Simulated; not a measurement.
# Sc3Ga2N5: a trial structure relaxed, part 3 of 3

The task: take a trial cell of Sc3Ga2N5 to zero force and stress.

DFT PBE, scalar-relativistic, plane waves, PAW. The steps go on from the part before.

### 4 Full relaxation

The end of the coarse run is made exact in the group found at a tolerance of 0.06 Å and reduced to its primitive cell.

File input.yaml:

```yaml
crystal:
  lattice:
    - [-1.583683513, 1.583683513, 10.8339920872]
    - [1.583683513, -1.583683513, 10.8339920872]
    - [1.583683513, 1.583683513, -10.8339920872]
  atoms:
    - { symbol: Sc, position: [0.8946430526, 0.8946430526, 0.0] }
    - { symbol: Sc, position: [0.5, 0.5, 0.0] }
    - { symbol: Sc, position: [0.1053569474, 0.1053569474, 0.0] }
    - { symbol: Ga, position: [0.7022978205, 0.7022978205, 0.0] }
    - { symbol: Ga, position: [0.2977021795, 0.2977021795, 0.0] }
    - { symbol: "N", position: [0.7949912893, 0.7949912893, 0.0] }
    - { symbol: "N", position: [0.3961389242, 0.3961389242, 0.0] }
    - { symbol: "N", position: [0.0, 0.0, 0.0] }
    - { symbol: "N", position: [0.6038610758, 0.6038610758, 0.0] }
    - { symbol: "N", position: [0.2050087107, 0.2050087107, 0.0] }
basis:
  ecutwfc: 420
kpoints:
  mp_grid: { grid: [16, 16, 16] }
hamiltonian:
  xc: pbe
scf:
  occupations: { method: gaussian, width: 0.01 }
output:
  forces: true
  stress: true
  eigenvalues: true
relax:
  adjacent_minimum: "off"
  f_tol: 0.01
  max_steps: 80
  cell: { stress_tol: 0.05 }
```

The run is started by

```console
$ dft run input.yaml --threads 4 --pin off --max-ram 8192MiB --backend cpu --events-out ev --progress --plain --runs-dir out
```

The program printed:

```text
Warning: RAYON_NUM_THREADS=4 ignored (pool sized by the plan → 4); use --threads N
basis.fft_grid_basis auto: the FFT boxes are laid along the combinations [[1, 0, 1], [0, 1, 1], [0, 0, 1]] of the cell's own vectors, 3.167, 3.167 and 11.063 Å long. The dense box has 24×24×75 points. Along the cell's own vectors, as sized, it would have 75×75×75, 9.77 times as many. Of the 16 symmetry operations that the crystal satisfies within crystal.symmetry.tolerance (time reversal apart; of a slab, those that keep its plane) the dense box along the cell's own vectors carries 16, and the one as laid loses 12 of those. basis.fft_grid_basis: typed keeps the cell's own vectors: state it where this run's energies or levels are differenced outside the engine with another run's, or held beside a run that keeps those vectors.
Engine: dft, x86_64-unknown-linux-gnu
Pseudopotentials: kind: paw
Pseudopotential: Sc, paw, valence charge 11, recommended cutoff 420 eV (normal), Sc.paw
Pseudopotential: Ga, paw, valence charge 13, recommended cutoff 420 eV (normal), Ga.paw
Pseudopotential: N, paw, valence charge 5, recommended cutoff 420 eV (normal), N.paw
Functional definition: PBE
  parameter kappa = 0.804
  parameter beta = 0.06672455060314922
  exchange = pbe_x(kappa = kappa, mu = beta*pi^2/3)
  correlation = pbe_c(beta = beta)
Crystal: 10 atoms, lattice volume = 108.689 Å³
Basis set: ecut = 420 eV, 2113 PW (Γ), FFT grids on a1+a3, a2+a3, a3, exchange–correlation on 48×48×150 points (8 copies of the dense FFT grid, shifted against one another)
Bands: 52, of which v1, the nominal top of the filled ones, is band 42 counted from 1 (41 counted from 0)
Symmetry: 16 space group operations
Space group: I4/mmm (ITA 139), of the structure as read, at distance tolerance 4.8e-5 Å
k-points: 349 of 4096
Non-local potential: Sc, projectors of the file, l = 0: 3, l = 1: 2, l = 2: 3, l = 3: 1
Non-local potential: Ga, projectors of the file, l = 0: 2, l = 1: 2, l = 2: 3, l = 3: 1
Non-local potential: N, projectors of the file, l = 0: 2, l = 1: 2, l = 2: 1
PAW form: soft (Blöchl's): semilocal exchange-correlation on the pseudo side does not see the compensation charge
PAW one-centre angular grid: Sc, 590 points (default); XC on 64 Gauss nodes
PAW one-centre angular grid: Ga, 590 points (default); XC on 64 Gauss nodes
PAW one-centre angular grid: N, 110 points (default); XC on 64 Gauss nodes
Initial density: superposition of atomic densities (neutral atoms: chi_scale 0, normalization atom), corrected by the library's trained network
Initial wavefunctions: pseudopotential atomic-orbital guess
Functional: x = pbe(κ = 0.804, μ = 0.2195149727645171), c = pbe(β = 0.06672455060314922)
SCF iter   1: F=—  HF=-15904.634616 eV  |F-HF|=—  |Δ(HF+E_count)|=         —  Δρ=2.98e-3  dr2=9.02e-3  ethr=1.77e-3  ⟨swp⟩=5.1  Hψ=66876  notcnv=0  defer=31
preconditioner: auto → Resta (q_TF=auto, 2.614 Å⁻¹)  ε∞=4.6  [insulator: Δε(μ)=0.313 eV  Ē_g=16.494 eV  σ=0.010 eV  W_gap=1.00  n_scr=32 (ndim 8)  ℏωp=31.5 eV  f_vac=0.000  D(μ)=0.00/eV (n_scr^D=0)  ε∞_Penn≈4.6]
SCF iter   2: F=—  HF=-15904.632525 eV  |F-HF|=—  |Δ(HF+E_count)|=   2.09e-3  Δρ=1.55e-3  dr2=1.53e-3  ethr=1.07e-5  ⟨swp⟩=2.9  Hψ=28571  notcnv=0  defer=1361
SCF iter   3: F=—  HF=-15904.632461 eV  |F-HF|=—  |Δ(HF+E_count)|=   6.43e-5  Δρ=7.75e-4  dr2=4.57e-4  ethr=1.82e-6  ⟨swp⟩=2.0  Hψ=22343  notcnv=0  defer=1361
SCF iter   4: F=—  HF=-15904.632453 eV  |F-HF|=—  |Δ(HF+E_count)|=   7.80e-6  Δρ=1.92e-4  dr2=4.62e-5  ethr=5.44e-7  ⟨swp⟩=2.0  Hψ=23694  notcnv=0  defer=1361
SCF iter   5: F=—  HF=-15904.632492 eV  |F-HF|=—  |Δ(HF+E_count)|=   3.87e-5  Δρ=7.97e-5  dr2=5.66e-6  ethr=5.50e-8  ⟨swp⟩=2.4  Hψ=26422  notcnv=0  defer=1361
SCF iter   6: F=—  HF=-15904.632492 eV  |F-HF|=—  |Δ(HF+E_count)|=   4.54e-7  Δρ=2.01e-5  dr2=2.61e-7  ethr=6.74e-9  ⟨swp⟩=2.0  Hψ=22722  notcnv=0  defer=1361
SCF iter   7: F=-15904.632492 eV  HF=-15904.632492 eV  |F-HF|=3.19e-8  |Δ(HF+E_count)|=   7.26e-8  Δρ=5.77e-6  dr2=2.77e-8  ethr=1.19e-10  ⟨swp⟩=9.5  Hψ=70431  notcnv=0
SCF 1 converged in 7 iterations: F = -15904.632492 eV  dr2 = 2.77e-8
relax step   1: F+E_penalty+E_count = -15904.63249219 eV  Δ(F+E_penalty+E_count) = +0.000e0 eV  max|allowed force component| = 8.722e-3 eV/Å  Δτ_max = 0.0000 Å  P = +0.008 GPa  Ω = 108.689 Å³  (7 SCF iters, dr2 threshold 1.00e-7 eV, accepted)
Initial density: handed on by an earlier stage of this run
Initial wavefunctions: pseudopotential atomic-orbital guess (no wavefunctions were taken with the density)
iter 1 solved again at ethr=3.05e-9 eV; its pass at ethr=3.10e-3 eV (dr2=2.57e-6 eV) is discarded
SCF iter   1: F=—  HF=-15904.632447 eV  |F-HF|=—  |Δ(HF+E_count)|=         —  Δρ=9.28e-6  dr2=4.23e-8  ethr=3.05e-9  ⟨swp⟩=4.0  Hψ=125121  notcnv=0
preconditioner: auto → Resta (q_TF=auto, 2.614 Å⁻¹)  ε∞=4.6  [insulator: Δε(μ)=0.281 eV  Ē_g=16.473 eV  σ=0.010 eV  W_gap=1.00  n_scr=32 (ndim 8)  ℏωp=31.5 eV  f_vac=0.000  D(μ)=0.00/eV (n_scr^D=0)  ε∞_Penn≈4.6]
SCF iter   2: F=—  HF=-15904.632492 eV  |F-HF|=—  |Δ(HF+E_count)|=   4.53e-5  Δρ=4.60e-6  dr2=1.36e-8  ethr=5.04e-11  ⟨swp⟩=3.0  Hψ=37086  notcnv=0
SCF iter   3: F=—  HF=-15904.632492 eV  |F-HF|=—  |Δ(HF+E_count)|=   3.43e-9  Δρ=2.84e-6  dr2=4.04e-9  ethr=1.62e-11  ⟨swp⟩=2.4  Hψ=25520  notcnv=0
SCF iter   4: F=—  HF=-15904.632492 eV  |F-HF|=—  |Δ(HF+E_count)|=   4.47e-9  Δρ=1.11e-6  dr2=1.39e-9  ethr=4.81e-12  ⟨swp⟩=2.0  Hψ=30187  notcnv=0
SCF iter   5: F=-15904.632492 eV  HF=-15904.632492 eV  |F-HF|=1.82e-11  |Δ(HF+E_count)|=  3.64e-11  Δρ=3.94e-7  dr2=7.58e-11  ethr=1.00e-12  ⟨swp⟩=3.0  Hψ=67646  notcnv=0
SCF 2 converged in 5 iterations: F = -15904.632492 eV  dr2 = 7.58e-11
relax step   2: F+E_penalty+E_count = -15904.63249222 eV  Δ(F+E_penalty+E_count) = -2.708e-8 eV  max|allowed force component| = 8.727e-3 eV/Å  Δτ_max = 0.0000 Å  P = +0.008 GPa  Ω = 108.689 Å³  stress off target by 2.77e-2 GPa  SCF on the basis re-selected at this cell (its energy is not comparable with the rows above)  (5 SCF iters)
basis re-selected at this cell: Δ(F+E_penalty+E_count) = -2.708e-8 eV, ΔP = +0.000 GPa vs the last step (what re-selecting the basis moved, of the pressure what is left beyond the Pulay correction that the steps carried, after the strain that the cell walked since its last selection, with what the two solves' SCF thresholds leave and, on support functions, any second-order correction that the steps lacked; it is no measure of the basis error at this ecutwfc). This SCF's stress stands 2.77e-2 GPa from its target on what of the cell is left free (relax.cell.stress_tol is 5.00e-2 GPa) and its largest allowed force component is 8.73e-3 eV/Å (relax.f_tol is 1.00e-2 eV/Å): within both
SCF converged after 5 iterations
Free energy (F): -15904.632492 eV
Harris-Foulkes:  -15904.632492 eV  (|F-HF|=1.82e-11)
Internal energy: -15904.632492 eV  (E = F + TS)
E sigma→0 (E₀):  -15904.632492 eV
Fermi energy:    12.534142 eV
--- Per-component energies (eV) ---
  E_band       = -231.383756
  E_kinetic    = 1676.286096
  E_local      = -6202.738818  (includes V_loc(G=0)·N_el)
  E_nonlocal   = 1327.756151
  E_hartree    = 2572.874308
  E_xc         = -756.957085
  E_vxc        = -893.527060  (∫ρ·V_xc dr)
  E_paw        = -7490.866140  (= ΣΔE_a)
  E_vpaw       = -1284.908988  (= ΣTr[D̂ρ^β])
  E_aug_tail   = 0.000370  (compensation charges beyond the density's cutoff)
  E_ewald      = -7030.987375
  E_smearing   = -0.000000  (= −TS)
  E_closure    = -0.000000  (closes the sum)
  Σ components = -15904.632492   (vs F -15904.632492, Δ=0.00e0)
--- Forces (eV/Å), atoms counted from 1 ---
  atom   1  Sc     0.00000000     0.00000000    -0.00349760
  atom   2  Sc    -0.00000000     0.00000000     0.00000000
  atom   3  Sc     0.00000000     0.00000000     0.00349760
  atom   4  Ga     0.00000000     0.00000000     0.00788568
  atom   5  Ga     0.00000000    -0.00000000    -0.00788568
  atom   6  N     -0.00000000    -0.00000000     0.00872750
  atom   7  N     -0.00000000    -0.00000000     0.00566876
  atom   8  N     -0.00000000     0.00000000     0.00000000
  atom   9  N      0.00000000    -0.00000000    -0.00566876
  atom  10  N      0.00000000    -0.00000000    -0.00872750
  max |Σ_I F_I| component: 5.20e-18 eV/Å
--- Stress (GPa, compression-positive) ---
       -0.002377       0.000000       0.000000
        0.000000      -0.002377       0.000000
        0.000000       0.000000       0.027733
  P = ⅓ Tr σ = 0.0077 GPa (0.077 kbar)
--- Band table (eV; the first three rows and the last of 349) ---
  k-point 0: bands = ["-35.8787", "-35.8653", "-35.7368", "-14.7449", "-14.6165", "-14.4167", "-14.4167", "-14.3876", "-14.3876", "-14.3597", "-14.2284", "-14.2284", "-3.4071", "-2.7565", "-2.0171", "-1.8083", "-1.7275", "-1.6774", "-1.6448", "-1.6441", "-1.6441", "-1.5862", "-1.5207", "-1.5207", "-1.1692", "-0.5738", "0.7076", "7.3608", "8.0621", "9.1024", "9.3420", "9.7681", "9.7681", "11.1434", "11.1434", "11.5988", "11.5988", "11.6926", "11.6926", "11.9159", "12.3940", "12.3940", "12.6762", "13.3228", "14.2937", "14.5024", "15.0974", "15.6069", "15.6069", "16.2798", "16.5518", "16.8807"]
  k-point 1: bands = ["-35.8753", "-35.8627", "-35.7351", "-14.7385", "-14.6221", "-14.4314", "-14.4289", "-14.4258", "-14.3986", "-14.3324", "-14.2424", "-14.2381", "-3.3270", "-2.7247", "-1.9868", "-1.8012", "-1.7223", "-1.6646", "-1.6562", "-1.6467", "-1.6155", "-1.5640", "-1.5288", "-1.5210", "-1.1089", "-0.5198", "0.7051", "7.4153", "7.7083", "8.8198", "9.2435", "9.5860", "10.1814", "10.9181", "11.0742", "11.2903", "11.3629", "11.4111", "11.4389", "11.8217", "11.8793", "12.2383", "13.2044", "13.7277", "14.6147", "14.7831", "15.2106", "15.5020", "15.8092", "16.5488", "16.8258", "16.8552"]
  k-point 2: bands = ["-35.8655", "-35.8554", "-35.7303", "-14.7216", "-14.6359", "-14.4922", "-14.4635", "-14.4556", "-14.4297", "-14.3146", "-14.2754", "-14.2654", "-3.1072", "-2.6446", "-1.9154", "-1.7805", "-1.7068", "-1.6806", "-1.6721", "-1.6537", "-1.6280", "-1.5417", "-1.5220", "-1.3688", "-0.9416", "-0.3788", "0.6983", "7.1262", "7.5693", "8.2449", "9.1144", "9.1160", "10.3030", "10.4211", "10.4681", "10.7077", "10.8637", "11.0077", "11.1671", "11.5638", "11.6054", "11.9514", "14.1555", "14.5539", "15.2328", "15.3312", "15.4974", "15.6243", "16.3180", "16.6763", "16.7869", "17.1280"]
  k-point 348: bands = ["-35.8788", "-35.8653", "-35.7368", "-14.7454", "-14.6156", "-14.4167", "-14.4167", "-14.3876", "-14.3876", "-14.3601", "-14.2284", "-14.2284", "-3.3878", "-2.7589", "-1.9615", "-1.9239", "-1.8083", "-1.7275", "-1.6448", "-1.6441", "-1.6441", "-1.5861", "-1.5207", "-1.5207", "-0.7910", "-0.7261", "0.6464", "7.5263", "7.8569", "8.7069", "9.7681", "9.7681", "10.4923", "10.8744", "11.1157", "11.1157", "11.5588", "11.5588", "11.8557", "11.8557", "12.2789", "12.2789", "12.6746", "13.3273", "14.2895", "14.9283", "15.3813", "15.6903", "15.6903", "16.2798", "16.5517", "16.7654"]
--- Relaxed structure (1 steps of the walk, 1 accepted, 1 SCFs on fresh bases) ---
  F+E_penalty+E_count = -15904.63249222 eV   max|allowed force component| = 8.727e-3 eV/Å   (the final SCF, on the basis selected at the relaxed cell)
  cell:  # Å, volume = 108.6889 Å³
    - [-1.583683513, 1.583683513, 10.8339920872]
    - [1.583683513, -1.583683513, 10.8339920872]
    - [1.583683513, 1.583683513, -10.8339920872]
  atoms:
    - { symbol: Sc, position: [0.8946430526, 0.8946430526, 0.0] }
    - { symbol: Sc, position: [0.5, 0.5, 0.0] }
    - { symbol: Sc, position: [0.1053569474, 0.1053569474, 0.0] }
    - { symbol: Ga, position: [0.7022978205000001, 0.7022978205000001, 0.0] }
    - { symbol: Ga, position: [0.2977021795, 0.2977021795, 0.0] }
    - { symbol: N, position: [0.7949912893, 0.7949912893, 0.0] }
    - { symbol: N, position: [0.3961389242, 0.3961389242, 0.0] }
    - { symbol: N, position: [0.0, 0.0, 0.0] }
    - { symbol: N, position: [0.6038610758000001, 0.6038610758000001, 0.0] }
    - { symbol: N, position: [0.2050087107, 0.2050087107, 0.0] }
```

It took 2.3 min on 4 threads of Intel Xeon at 2.50GHz (Skylake/Cascade Lake), shared host; peak memory 1.6 GiB.

The steps of the relaxation:

| step | energy from step 1 (eV/cell) | largest force component (eV/Å) | pressure (GPa) | volume (Å³) |
| --- | --- | --- | --- | --- |
| 1 | 0.0000 | 0.0087 | 0.01 | 108.69 |
| 2 | 0.0000 | 0.0087 | 0.01 | 108.69 |

Step 1 is the start. Step 2 repeats the geometry before it on a plane-wave basis chosen anew for that cell, so its energy need not be comparable with the rows above.

Lengths and angles in the start's conventional setting:

|  | before | after | change |
| --- | --- | --- | --- |
| a (Å) | 3.167 | 3.167 | 0.0 % |
| b (Å) | 3.167 | 3.167 | 0.0 % |
| c (Å) | 21.668 | 21.668 | 0.0 % |
| volume (Å³/atom) | 10.87 | 10.87 | 0.0 % |
| shortest distance (Å) | 2.008 | 2.008 | 0.0 % |
| space group (0.01 Å) | I4/mmm | I4/mmm | same |

Forces and stress were held to the start's 16 operations: a distortion of lower symmetry was not tested.

### 5 Outcome

This closing draws on all 3 parts. Changes of volume or cell count from the first structure of part 1.

| quantity | value |
| --- | --- |
| symmetry at the end (tolerance 0.02 Å) | space group I4/mmm (No. 139) |
| conventional cell | a = 3.167 Å, b = 3.167 Å, c = 21.668 Å, α = 90.00°, β = 90.00°, γ = 90.00° |
| volume | 10.87 Å³/atom |
| energy over the elements (uncorrected; H, N, O, F and Cl as molecules) | -1.11 eV/atom |
| gap on the mesh | 0.28 eV |

What this shows: The space group I4/mmm (No. 139) is kept, and the volume per atom shrinks by 24.5 % from the first guess. It lies below the elements, which doesn't yet make it stable: competing phases were not computed in this session. No finished test with a distortion of lower symmetry is shown, so the end may be a saddle point.
